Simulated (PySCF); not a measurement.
**From one method to the next for Ra2**

What do other methods print for Ra2?

Method: each script names its method and basis; program: PySCF 2.14.0.

3 further runs of the same task are left out: 1 for a known fault of the program, 2 that didn't finish.

## Step 1: The system as given

Ra2: 2 atoms, charge 0, spin multiplicity 1.

Bond lengths: Ra1–Ra2 3.740 Å.

## Step 2: Base script

Input file input.py:

```python
from pyscf import gto, scf

mol = gto.M(
    atom='Ra 0 0 0; Ra 0 0 3.74',
    basis='jorge-dzp',
    charge=0,
    spin=0,
    symmetry=True,
    verbose=4,
)
mf = scf.UHF(mol)
mf.kernel()
mf.dip_moment()
print('orbital energies (hartree):', [e[max(0, n-3):n+3].round(4) for e, n in zip(mf.mo_energy, mol.nelec)])
```

On the command line:

```console
OMP_NUM_THREADS=1 python input.py
```

Log:

```text
[lines on the frontier levels of each cycle are left out]
PySCF version 2.14.0

[INPUT] verbose = 4
[INPUT] num. atoms = 2
[INPUT] num. electrons = 176
[INPUT] charge = 0
[INPUT] spin (= nelec alpha-beta = 2S) = 0
[INPUT] symmetry True subgroup None
[INPUT] Mole.unit = angstrom
[INPUT] Symbol           X                Y                Z      unit          X                Y                Z       unit  Magmom
[INPUT]  1 Ra     0.000000000000   0.000000000000   0.000000000000 AA    0.000000000000   0.000000000000   0.000000000000 Bohr   0.0
[INPUT]  2 Ra     0.000000000000   0.000000000000   3.740000000000 AA    0.000000000000   0.000000000000   7.067575705873 Bohr   0.0

nuclear repulsion = 1095.70810731671
point group symmetry = Dooh
symmetry origin: [0.         0.         3.53378785]
symmetry axis x: [1. 0. 0.]
symmetry axis y: [0. 1. 0.]
symmetry axis z: [0. 0. 1.]
num. orbitals of irrep A1g = 20
num. orbitals of irrep E1gx = 11
num. orbitals of irrep E1gy = 11
num. orbitals of irrep A1u = 20
num. orbitals of irrep E1uy = 11
num. orbitals of irrep E1ux = 11
num. orbitals of irrep E2gx = 5
num. orbitals of irrep E2gy = 5
num. orbitals of irrep E3gx = 1
num. orbitals of irrep E3gy = 1
num. orbitals of irrep E2uy = 5
num. orbitals of irrep E2ux = 5
num. orbitals of irrep E3uy = 1
num. orbitals of irrep E3ux = 1
number of shells = 40
number of NR pGTOs = 288
number of NR cGTOs = 108
basis = jorge-dzp
ecp = {}

******** <class 'pyscf.scf.uhf_symm.SymAdaptedUHF'> ********
method = SymAdaptedUHF
initial guess = minao
damping factor = 0
level_shift factor = 0
DIIS = <class 'pyscf.scf.diis.CDIIS'>
diis_start_cycle = 1
diis_space = 8
diis_damp = 0
SCF conv_tol = 1e-09
SCF conv_tol_grad = None
SCF max_cycles = 50
direct_scf = True
direct_scf_tol = 1e-13
number electrons alpha = 88  beta = 88
Freeze 0 electrons in irreps []
    176 free electrons in irreps A1g E1gx E1gy A1u E1uy E1ux E2gx E2gy E3gx E3gy E2uy E2ux E3uy E3ux
Set gradient conv threshold to 3.16228e-05
init E= -43315.465574222
cycle= 1 E= -46165.2683946534  delta_E= -2.85e+03  |g|= 2.65  |ddm|= 7.32
cycle= 2 E= -46165.3568924885  delta_E= -0.0885  |g|= 0.0729  |ddm|= 3.82
cycle= 3 E= -46165.3589921783  delta_E= -0.0021  |g|= 0.0105  |ddm|= 0.221
cycle= 4 E= -46165.359061701  delta_E= -6.95e-05  |g|= 0.00165  |ddm|= 0.0957
cycle= 5 E= -46165.3590653516  delta_E= -3.65e-06  |g|= 0.000402  |ddm|= 0.0165
cycle= 6 E= -46165.3590659406  delta_E= -5.89e-07  |g|= 0.000208  |ddm|= 0.0043
cycle= 7 E= -46165.3590663765  delta_E= -4.36e-07  |g|= 0.000157  |ddm|= 0.00289
cycle= 8 E= -46165.3590669318  delta_E= -5.55e-07  |g|= 0.000107  |ddm|= 0.00501
cycle= 9 E= -46165.35906735  delta_E= -4.18e-07  |g|= 3.92e-05  |ddm|= 0.00777
cycle= 10 E= -46165.3590673802  delta_E= -3.02e-08  |g|= 2.13e-05  |ddm|= 0.00161
cycle= 11 E= -46165.3590673889  delta_E= -8.75e-09  |g|= 5.43e-06  |ddm|= 0.000999
cycle= 12 E= -46165.3590673893  delta_E= -4.37e-10  |g|= 1.16e-06  |ddm|= 0.000198
Extra cycle  E= -46165.3590673893  delta_E= 4.37e-11  |g|= 6.33e-07  |ddm|= 1.22e-05
converged SCF energy = -46165.3590673893  <S^2> = 1.3893953e-10  2S+1 = 1
Dipole moment(X, Y, Z, Debye):  0.00000,  0.00000, -0.00000
orbital energies (hartree): [array([-0.8358, -0.1926, -0.1286,  0.0294,  0.0386,  0.0386]), array([-0.8358, -0.1926, -0.1286,  0.0294,  0.0386,  0.0386])]
```

Wall time 4 s (1 thread of Intel Xeon 6975P-C, shared host); peak memory 0.24 GiB.

Base result: E(SCF) = -46165.359067 Eh, 12 cycles, μ = 0.00 D.

No relativity is included for the heavy element. The bond length is a typed value, not an optimised one.

[end of part 1 of 3]
